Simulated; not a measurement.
# SnO: the cost of one run

Program: an electronic-structure code. Level of theory: DFT PBE+D3(BJ), scalar-relativistic, plane waves, PAW. These are calculated values, not measurements.

2 further runs of the same task are left out: 1 that didn't finish, 1 set aside as unsound or not needed.

### Step 1. The structure to begin with

It takes space group P2_1/m (No. 11, monoclinic). Conventional cell: a = 3.940 Å, b = 3.376 Å, c = 22.827 Å, α = 90.00°, β = 90.00°, γ = 90.00°. Around Sn (site symmetry m) lie 3 O at 2.14 to 2.17 Å. O (site symmetry m) is surrounded by 3 Sn at 2.14 to 2.17 Å.

As a file:

```cif
data_structure
_symmetry_space_group_name_H-M 'P2_1/m'
_symmetry_Int_Tables_number 11
_cell_length_a 3.9397
_cell_length_b 3.3763
_cell_length_c 22.8268
_cell_angle_alpha 90.000
_cell_angle_beta 90.000
_cell_angle_gamma 90.000
_cell_volume 303.63
loop_
_atom_site_label
_atom_site_type_symbol
_atom_site_symmetry_multiplicity
_atom_site_Wyckoff_symbol
_atom_site_fract_x
_atom_site_fract_y
_atom_site_fract_z
_atom_site_occupancy
Sn1 Sn 2 e 0.00000 0.25000 0.91676 1
Sn2 Sn 2 e 0.50000 0.75000 0.80009 1
O1 O 2 e 0.30210 0.75000 0.88758 1
O2 O 2 e 0.80210 0.25000 0.82927 1
```

This is the geometry of the first run shown, built on a cell relaxed beforehand with the same method.

### Step 2. What is varied

Atoms count from 1 in the order of the input.

The upper layer of a bilayer is slid over the lower one; relaxed at each slide: nothing; the origin of the map has Sn6 above Sn1; the distance between the facing planes is held at 3.80 Å.

First coordinate, slide of the upper layer along the first cell vector, from Sn6 above Sn1: 6 values from 0.000 to 0.833, periodic. Second coordinate, slide of the upper layer along the second cell vector, from Sn6 above Sn1: 6 values from 0.000 to 0.833, periodic.

Nothing else is relaxed. Points are written as (first, second).

The two vectors of the plane (Å): (3.940, 0.000, 0.000); (0.000, 3.376, 0.000).

### Step 3. The run at (0/6, 3/6) of the map's two axes

The cell repeats along c, and a dipole correction in the vacuum removes the field between the copies.

File input.yaml:

```yaml
crystal:
  lattice:
    - [3.9397257363, 0.0, 0.0]
    - [0.0, 3.3762903393, 0.0]
    - [0.0, 0.0, 22.826812096]
  atoms:
    - { symbol: Sn, position: [0.1289479772, 0.25, 0.3138154385] }
    - { symbol: Sn, position: [0.6289479772, 0.75, 0.1971365945] }
    - { symbol: O, position: [0.4310520228, 0.75, 0.2846288094] }
    - { symbol: O, position: [-0.0689479772, 0.25, 0.2263232236] }
    - { symbol: Sn, position: [0.6289479772, 1.25, 0.5969651846] }
    - { symbol: Sn, position: [0.1289479772, 0.75, 0.4802863405] }
    - { symbol: O, position: [0.3268439316, 0.75, 0.5677785554] }
    - { symbol: O, position: [0.8268439316, 1.25, 0.5094729697] }
basis:
  ecutwfc: 420
kpoints:
  mp_grid: { grid: [7, 8, 1] }
hamiltonian:
  xc: pbe
  pseudopotentials: { kind: paw, paw: { folder: soft_1 } }
  dispersion: d3bj
scf:
  occupations: { method: gaussian, width: 0.05 }
output:
  forces: true
  eigenvalues: true
efield:
  axis: 3
  dipole_correction: true
  ramp_width: 0.04
```

The run is started by

```
dft run input.yaml --threads 2 --pin off --max-ram 6144MiB --backend cpu --events-out ev --progress --plain --runs-dir out
```

What time and memory should one allow on 2 threads of Intel Xeon 6975P-C (Granite Rapids), shared host?

About 9.5 s, with a peak of 0.61 GiB.
